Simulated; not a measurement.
# HoNbTe3: one candidate of a structure search, part 3 of 3

The task: take a trial cell of HoNbTe3 to zero force and stress.

DFT PBE, scalar-relativistic, plane waves, PAW; 4f electrons in the core of a trivalent norm-conserving potential. Earlier steps stand in the parts before.

**5. Relaxation on the finer mesh**

The end of the coarse run is made exact in the group found at a tolerance of 0.06 Å and reduced to its primitive cell.

Contents of input.yaml:

```yaml
crystal:
  lattice:
    - [5.4092518014, 0.0, 0.0]
    - [0.0, 5.4092518014, 0.0]
    - [0.0, 0.0, 5.4092518014]
  atoms:
    - { symbol: Ho, position: [0.5, 0.5, 0.5], spin: 0.14 }
    - { symbol: Nb, position: [0.0, 0.0, 0.0], spin: 0.48 }
    - { symbol: Te, position: [0.0, 0.5, 0.0] }
    - { symbol: Te, position: [0.0, 0.0, 0.5] }
    - { symbol: Te, position: [0.5, 0.0, 0.0] }
basis:
  ecutwfc: 690
kpoints:
  mp_grid: { grid: [8, 8, 8] }
hamiltonian:
  xc: pbe
  pseudopotentials:
    kind: paw
    paw: { Ho: "pseudopotentials/pbe/nc/lanthanide_3plus/Ho.nc.paw" }
scf:
  occupations: { method: gaussian, width: 0.1 }
output:
  forces: true
  stress: true
  eigenvalues: true
  populations: true
magnetization:
  spin_polarized: true
relax:
  adjacent_minimum: "off"
  f_tol: 0.01
  max_steps: 80
  cell: { stress_tol: 0.05 }
```

Started as:

```console
> dft run input.yaml --threads 1 --pin off --max-ram 2560MiB --backend cpu --events-out ev --progress --plain --runs-dir out
```

Output:

```text
Warning: RAYON_NUM_THREADS=1 ignored (pool sized by the plan → 1); use --threads N
Ho: read from a norm-conserving record beside PAW files; such a site has no one-centre terms, and under a hybrid no exact exchange with its core (scaled_semilocal), whatever hamiltonian.pseudopotentials.frozen_core_exchange says
Engine: dft, aarch64-unknown-linux-gnu
Pseudopotentials: kind: paw
Pseudopotential: Ho, nc, valence charge 11, recommended cutoff 680.284656 eV (normal), <dir>
Pseudopotential: Nb, paw, valence charge 13, recommended cutoff 420 eV (normal), Nb.paw
Pseudopotential: Te, paw, valence charge 16, recommended cutoff 420 eV (normal), Te.paw
Functional definition: PBE
  parameter kappa = 0.804
  parameter beta = 0.06672455060314922
  exchange = pbe_x(kappa = kappa, mu = beta*pi^2/3)
  correlation = pbe_c(beta = beta)
Crystal: 5 atoms, lattice volume = 158.275 Å³
Basis set: ecut = 690 eV, 6619 PW (Γ), exchange–correlation on 96×96×96 points (8 copies of the dense FFT grid, shifted against one another)
Bands: 44, of which v1, the nominal top of the filled ones, is band 36 counted from 1 (35 counted from 0)
Symmetry: 48 space group operations
Space group: Pm-3m (ITA 221), of the structure as read, at distance tolerance 5.4e-5 Å
Magnetic group: BNS 221.92 (UNI 1594), of the structure as read, at distance tolerance 5.4e-5 Å
k-points: 35 of 512
Non-local potential: Ho, projectors of the file, l = 0: 2, l = 1: 2, l = 2: 2, l = 3: 1
Non-local potential: Nb, projectors of the file, l = 0: 3, l = 1: 2, l = 2: 2, l = 3: 1
Non-local potential: Te, projectors of the file, l = 0: 2, l = 1: 2, l = 2: 2, l = 3: 2
PAW form: soft (Blöchl's): semilocal exchange-correlation on the pseudo side does not see the compensation charge
PAW one-centre angular grid: Nb, 590 points (default); XC on 64 Gauss nodes
PAW one-centre angular grid: Te, 590 points (default); XC on 64 Gauss nodes
Initial density: superposition of atomic densities (chi_scale 0.1, normalization cell, long waves kept (reshape's long-wave potential 0.00 eV rms))
Starting moments: Σ|m| = 0.62 μB on 2 of 5 sites
Initial wavefunctions: pseudopotential atomic-orbital guess
Functional: x = pbe(κ = 0.804, μ = 0.2195149727645171), c = pbe(β = 0.06672455060314922)
SCF iter   1: F=—  HF=-26694.363397 eV  |F-HF|=—  |Δ(HF+E_count)|=         —  Δρ=1.91e-2 (↑1.91e-2 ↓1.72e-2)  dr2=3.37e0  dr2_m=9.19e-3  M=0.412 μB ∫|m|=0.434 μB  β_m=0.30  ethr=3.10e-3  ⟨swp⟩=7.3  Hψ=11845  notcnv=0
Mixer restart at iter 1: flushing history
preconditioner: auto → Kerker (q_TF=auto, 2.393 Å⁻¹)  [metal: Δε(μ)=0.014 eV  Ē_g=6.290 eV  σ=0.100 eV  W_gap=0.08  n_scr=32 (ndim 8)  ℏωp=15.1 eV  f_vac=0.000  D(μ)=4.62/eV (n_scr^D=26)]
spin=Collinear: Kerker preconditioning applied to the charge; magnetization (m = ρ↑ − ρ↓) channel mixes plain (no charge-response kernel on spin).
SCF iter   2: F=—  HF=-26694.193529 eV  |F-HF|=—  |Δ(HF+E_count)|=   1.70e-1  Δρ=1.32e-2 (↑1.32e-2 ↓1.21e-2)  dr2=1.57e0  dr2_m=4.55e-3  M=0.400 μB ∫|m|=0.428 μB  β_m=0.61  ethr=3.10e-3  ⟨swp⟩=2.5  Hψ=4366  notcnv=0  defer=77
SCF iter   3: F=—  HF=-26693.804722 eV  |F-HF|=—  |Δ(HF+E_count)|=   3.89e-1  Δρ=3.07e-3 (↑3.07e-3 ↓3.07e-3)  dr2=1.17e-1  dr2_m=8.34e-5  M=0.381 μB ∫|m|=0.411 μB  β_m=0.81  ethr=2.18e-3  ⟨swp⟩=3.4  Hψ=7328  notcnv=0  defer=127
SCF iter   4: F=—  HF=-26693.863433 eV  |F-HF|=—  |Δ(HF+E_count)|=         —  Δρ=1.44e-3 (↑1.44e-3 ↓1.35e-3)  dr2=2.25e-2  dr2_m=3.57e-5  M=0.382 μB ∫|m|=0.408 μB  β_m=0.81  ethr=1.62e-4  ⟨swp⟩=3.1  Hψ=7325  notcnv=0  defer=121
Mixer restart at iter 4: flushing history
SCF iter   5: F=—  HF=-26693.860314 eV  |F-HF|=—  |Δ(HF+E_count)|=   3.12e-3  Δρ=5.68e-4 (↑5.68e-4 ↓5.59e-4)  dr2=4.07e-3  dr2_m=1.24e-5  M=0.376 μB ∫|m|=0.407 μB  β_m=0.90  ethr=3.12e-5  ⟨swp⟩=2.2  Hψ=4798  notcnv=0  defer=121
SCF iter   6: F=—  HF=-26693.859936 eV  |F-HF|=—  |Δ(HF+E_count)|=   3.78e-4  Δρ=1.64e-4 (↑1.64e-4 ↓1.59e-4)  dr2=3.13e-4  dr2_m=3.75e-6  M=0.372 μB ∫|m|=0.405 μB  β_m=0.95  ethr=5.66e-6  ⟨swp⟩=2.1  Hψ=4602  notcnv=0  defer=123
SCF iter   7: F=—  HF=-26693.859950 eV  |F-HF|=—  |Δ(HF+E_count)|=   1.37e-5  Δρ=5.18e-5 (↑5.18e-5 ↓4.22e-5)  dr2=1.95e-5  dr2_m=7.57e-7  M=0.369 μB ∫|m|=0.403 μB  β_m=0.98  ethr=4.35e-7  ⟨swp⟩=2.4  Hψ=5157  notcnv=0  defer=123
SCF iter   8: F=—  HF=-26693.859959 eV  |F-HF|=—  |Δ(HF+E_count)|=   9.40e-6  Δρ=2.52e-5 (↑2.52e-5 ↓1.89e-5)  dr2=2.60e-6  dr2_m=3.80e-7  M=0.368 μB ∫|m|=0.402 μB  β_m=0.99  ethr=2.70e-8  ⟨swp⟩=2.1  Hψ=5497  notcnv=0  defer=123
SCF iter   9: F=—  HF=-26693.859960 eV  |F-HF|=—  |Δ(HF+E_count)|=   1.12e-7  Δρ=1.23e-5 (↑7.09e-6 ↓1.23e-5)  dr2=6.27e-7  dr2_m=6.25e-8  M=0.367 μB ∫|m|=0.401 μB  β_m=0.99  ethr=3.61e-9  ⟨swp⟩=2.1  Hψ=5562  notcnv=0  defer=123
SCF iter  10: F=—  HF=-26693.859960 eV  |F-HF|=—  |Δ(HF+E_count)|=   6.43e-7  Δρ=6.53e-6 (↑2.77e-6 ↓6.53e-6)  dr2=1.98e-7  dr2_m=2.22e-8  M=0.366 μB ∫|m|=0.400 μB  β_m=1.00  ethr=8.71e-10  ⟨swp⟩=2.1  Hψ=5480  notcnv=0  defer=123
SCF iter  11: F=—  HF=-26693.859960 eV  |F-HF|=—  |Δ(HF+E_count)|=   4.08e-8  Δρ=6.94e-6 (↑6.94e-6 ↓2.28e-6)  dr2=3.67e-7  dr2_m=1.24e-8  M=0.365 μB ∫|m|=0.399 μB  β_m=1.00  ethr=2.75e-10  ⟨swp⟩=3.0  Hψ=5620  notcnv=0  defer=123
SCF iter  12: F=—  HF=-26693.859960 eV  |F-HF|=—  |Δ(HF+E_count)|=   5.80e-8  Δρ=5.46e-6 (↑5.46e-6 ↓1.53e-6)  dr2=2.15e-7  dr2_m=9.08e-9  M=0.365 μB ∫|m|=0.399 μB  β_m=1.00  ethr=2.75e-10  ⟨swp⟩=2.0  Hψ=3697  notcnv=0  defer=123
SCF iter  13: F=—  HF=-26693.859960 eV  |F-HF|=—  |Δ(HF+E_count)|=   1.09e-8  Δρ=1.18e-6 (↑4.24e-7 ↓1.18e-6)  dr2=6.78e-9  dr2_m=5.54e-10  M=0.365 μB ∫|m|=0.399 μB  β_m=1.00  ethr=2.75e-10  ⟨swp⟩=2.0  Hψ=4326  notcnv=0  defer=123
SCF iter  14: F=—  HF=-26693.859960 eV  |F-HF|=—  |Δ(HF+E_count)|=  6.04e-10  Δρ=5.88e-7 (↑5.88e-7 ↓2.15e-7)  dr2=1.71e-9  dr2_m=1.63e-10  M=0.365 μB ∫|m|=0.398 μB  β_m=1.00  ethr=9.42e-12  ⟨swp⟩=9.1  Hψ=12508  notcnv=0
SCF iter  15: F=-26693.859960 eV  HF=-26693.859960 eV  |F-HF|=4.00e-11  |Δ(HF+E_count)|=  8.88e-10  Δρ=1.76e-7 (↑1.76e-7 ↓1.49e-7)  dr2=1.52e-10  dr2_m=1.62e-11  M=0.364 μB ∫|m|=0.398 μB  ethr=2.37e-12  ⟨swp⟩=3.1  Hψ=7107  notcnv=0
SCF 1 converged in 15 iterations: F = -26693.859960 eV  dr2 = 1.52e-10
relax step   1: F+E_penalty+E_count = -26693.85996025 eV  Δ(F+E_penalty+E_count) = +0.000e0 eV  max|allowed force component| = 4.702e-29 eV/Å  Δτ_max = 0.0000 Å  P = +0.263 GPa  Ω = 158.275 Å³  (15 SCF iters, dr2 threshold 1.00e-7 eV, accepted)
[... 19 lines left out ...]
relax step   2: F+E_penalty+E_count = -26693.86040104 eV  Δ(F+E_penalty+E_count) = -4.408e-4 eV  max|allowed force component| = 4.460e-29 eV/Å  Δτ_max = 0.0000 Å  P = -0.120 GPa  Ω = 159.300 Å³  energy of the carried Pulay correction = -8.673e-6 eV  (10 SCF iters, dr2 threshold 1.73e-7 eV, accepted)
[... 16 lines left out ...]
relax step   3: F+E_penalty+E_count = -26693.86052572 eV  Δ(F+E_penalty+E_count) = -1.247e-4 eV  max|allowed force component| = 2.511e-30 eV/Å  Δτ_max = 0.0000 Å  P = -0.001 GPa  Ω = 158.977 Å³  energy of the carried Pulay correction = -5.949e-6 eV  (10 SCF iters, dr2 threshold 3.60e-8 eV, accepted)
[... 11 lines left out ...]
relax step   4: F+E_penalty+E_count = -26693.86053172 eV  Δ(F+E_penalty+E_count) = -5.996e-6 eV  max|allowed force component| = 1.744e-29 eV/Å  Δτ_max = 0.0000 Å  P = -0.001 GPa  Ω = 158.977 Å³  stress off target by 7.83e-4 GPa  SCF on the basis re-selected at this cell (its energy is not comparable with the rows above)  (5 SCF iters)
basis re-selected at this cell: Δ(F+E_penalty+E_count) = -5.996e-6 eV, ΔP = +0.000 GPa vs the last step (what re-selecting the basis moved, of the pressure what is left beyond the Pulay correction that the steps carried, after the strain that the cell walked since its last selection, with what the two solves' SCF thresholds leave and, on support functions, any second-order correction that the steps lacked; it is no measure of the basis error at this ecutwfc). This SCF's stress stands 7.83e-4 GPa from its target on what of the cell is left free (relax.cell.stress_tol is 5.00e-2 GPa) and its largest allowed force component is 1.74e-29 eV/Å (relax.f_tol is 1.00e-2 eV/Å): within both
SCF converged after 5 iterations
Magnetization: 0.3720 μB (36.1860 up, 35.8140 down)
Absolute magnetization: 0.4083 μB (∫|ρ↑−ρ↓|, with the PAW one-centre terms)
Spin contamination: 0.0067 ħ² per cell (⟨S²⟩ above its minimum at these occupations)
Per-site moments (μB) at R_I (Å): [(0.061533754364594954, 1.5801093063159808), (0.20520192865831427, 1.1173060055120017), (-0.004265797946761911, 1.1173060055120017), (-0.004265797946761874, 1.1173060055120017), (-0.00426579794676183, 1.1173060055120017)]
Free energy (F): -26693.860532 eV
Harris-Foulkes:  -26693.860532 eV  (|F-HF|=7.28e-12)
Internal energy: -26693.833476 eV  (E = F + TS)
E sigma→0 (E₀):  -26693.847004 eV
Entropy (-TS):   -0.027055 eV (-5.411 meV/atom)
Fermi energy:    10.070172 eV
--- Per-component energies (eV) ---
  E_band       = -1073.901792
  E_kinetic    = 1224.689224
  E_local      = -5980.093387  (includes V_loc(G=0)·N_el)
  E_nonlocal   = -794.823482
  E_hartree    = 3225.768587
  E_xc         = -846.954177
  E_vxc        = -725.424871  (∫ρ·V_xc dr)
  E_paw        = -17062.094949  (= ΣΔE_a)
  E_vpaw       = -1249.786747  (= ΣTr[D̂ρ^β])
  E_aug_tail   = 0.000139  (compensation charges beyond the density's cutoff)
  E_ewald      = -6460.325431
  E_smearing   = -0.027055  (= −TS)
  E_closure    = 0.000000  (closes the sum)
  Σ components = -26693.860532   (vs F -26693.860532, Δ=0.00e0)
--- Forces (eV/Å), atoms counted from 1 ---
  atom   1  Ho    -0.00000000    -0.00000000     0.00000000
  atom   2  Nb     0.00000000     0.00000000    -0.00000000
  atom   3  Te     0.00000000     0.00000000    -0.00000000
  atom   4  Te     0.00000000     0.00000000    -0.00000000
  atom   5  Te    -0.00000000     0.00000000    -0.00000000
  max |Σ_I F_I| component: 1.80e-29 eV/Å
--- Stress (GPa, compression-positive) ---
       -0.000783      -0.000000      -0.000000
        0.000000      -0.000783      -0.000000
       -0.000000      -0.000000      -0.000783
  P = ⅓ Tr σ = -0.0008 GPa (-0.008 kbar)
--- Band table (eV; the first three rows and the last of 70) ---
  k-point 0 ↑: bands = ["-45.7023", "-41.8399", "-26.8857", "-26.8857", "-26.8844", "-26.8676", "-26.8676", "-26.8660", "-26.8660", "-26.8660", "-26.8623", "-26.8571", "-26.8571", "-26.8571", "-26.8455", "-26.8455", "-26.8455", "-21.8502", "-21.8502", "-21.8502", "-16.4608", "-16.4608", "-16.4608", "-2.4534", "-0.9221", "-0.9221", "5.8264", "5.8264", "5.8264", "8.4869", "8.4869", "8.4869", "8.7762", "8.7762", "8.7762", "9.2567", "9.4820", "9.4820", "9.4820", "9.9896", "9.9896", "10.9794", "10.9794", "10.9794"]
[... 3 lines left out ...]
--- Relaxed structure (3 steps of the walk, 3 accepted, 1 SCFs on fresh bases) ---
  F+E_penalty+E_count = -26693.86053172 eV   max|allowed force component| = 1.744e-29 eV/Å   (the final SCF, on the basis selected at the relaxed cell)
  cell:  # Å, volume = 158.9771 Å³
    - [5.417241238846068, 3.2098832406453932e-34, 1.6049416203226965e-35]
    - [3.5308715647099323e-34, 5.417241238846068, 0.0]
    - [2.246918268451775e-34, 0.0, 5.417241238846068]
  atoms:
    - { symbol: Ho, position: [0.5, 0.5, 0.5] }
    - { symbol: Nb, position: [1.3737352179056926e-34, -1.1868122833112594e-36, 1.186812283287189e-35] }
    - { symbol: Te, position: [-1.1334057305374643e-34, 0.5, -1.4835153541112798e-36] }
    - { symbol: Te, position: [-1.1630760376198415e-34, -2.3439542594883315e-35, 0.5] }
    - { symbol: Te, position: [0.5, 3.738458692347624e-35, -4.450546062327364e-36] }
--- Löwdin populations: 5 sites ---
  site symbol       q [e]    m [muB]
     0     Ho     10.3992     0.1074
     1     Nb     13.0999     0.2873
     2     Te     16.0890    -0.0099
     3     Te     16.0890    -0.0099
     4     Te     16.0890    -0.0099
  spilling = 0.003248 (of n_electrons = 72.000000)
```

It took 6 min on 1 thread of Arm Neoverse V1, shared host; peak memory 1 GiB.

Step by step:

| step | energy from step 1 (eV/cell) | largest force component (eV/Å) | pressure (GPa) | volume (Å³) |
| --- | --- | --- | --- | --- |
| 1 | 0.0000 | 0.0000 | 0.26 | 158.27 |
| 2 | -0.0004 | 0.0000 | -0.12 | 159.30 |
| 3 | -0.0006 | 0.0000 | 0.00 | 158.98 |
| 4 | -0.0006 | 0.0000 | 0.00 | 158.98 |

Step 1 is the start. Step 4 repeats the geometry before it on a plane-wave basis chosen anew for that cell, so its energy need not be comparable with the rows above.

|  | before | after | change |
| --- | --- | --- | --- |
| a (Å) | 5.409 | 5.417 | +0.1 % |
| b (Å) | 5.409 | 5.417 | +0.1 % |
| c (Å) | 5.409 | 5.417 | +0.1 % |
| volume (Å³/atom) | 31.65 | 31.80 | +0.4 % |
| shortest distance (Å) | 2.705 | 2.709 | +0.1 % |
| space group (0.01 Å) | Pm-3m | Pm-3m | same |

The run keeps the 48 symmetry operations of the start, so it could not have lowered the symmetry.

By site:

```csv
atom,moment in the atom's sphere (μB),Löwdin electrons
Ho1,0.06,10.40
Nb2,0.21,13.10
Te3,0.00,16.09
Te4,0.00,16.09
Te5,0.00,16.09
```

The Löwdin counts miss 0.23 of the 72 electrons, which the atomic orbitals do not span, so they are no charges.

**6. Outcome**

What follows sums up all 3 parts. Changes of volume or cell count from the first structure of part 1.

```
                              quantity                                                                      value
symmetry at the end (tolerance 0.05 Å)                                                space group Pm-3m (No. 221)
                     conventional cell  a = 5.417 Å, b = 5.417 Å, c = 5.417 Å, α = 90.00°, β = 90.00°, γ = 90.00°
                                volume                                                              31.80 Å³/atom
              energy over the elements                                                              -0.06 eV/atom
                       gap on the mesh                                                               none (metal)
                          total moment                                                               0.37 μB/cell
```

The space group Pm-3m (No. 221) is kept, and the volume per atom grows by 10.7 % from the first guess. A negative formation energy is needed for stability but isn't enough; other structures and compounds were not set against it here. No finished test with a distortion of lower symmetry is shown, so the end may be a saddle point. Spin-orbit coupling is left out for Ho, Te. The lanthanide's 4f electrons sit in the core of its potential, so it is trivalent by construction and shows no f bands or moments. Other magnetic orders were not searched.
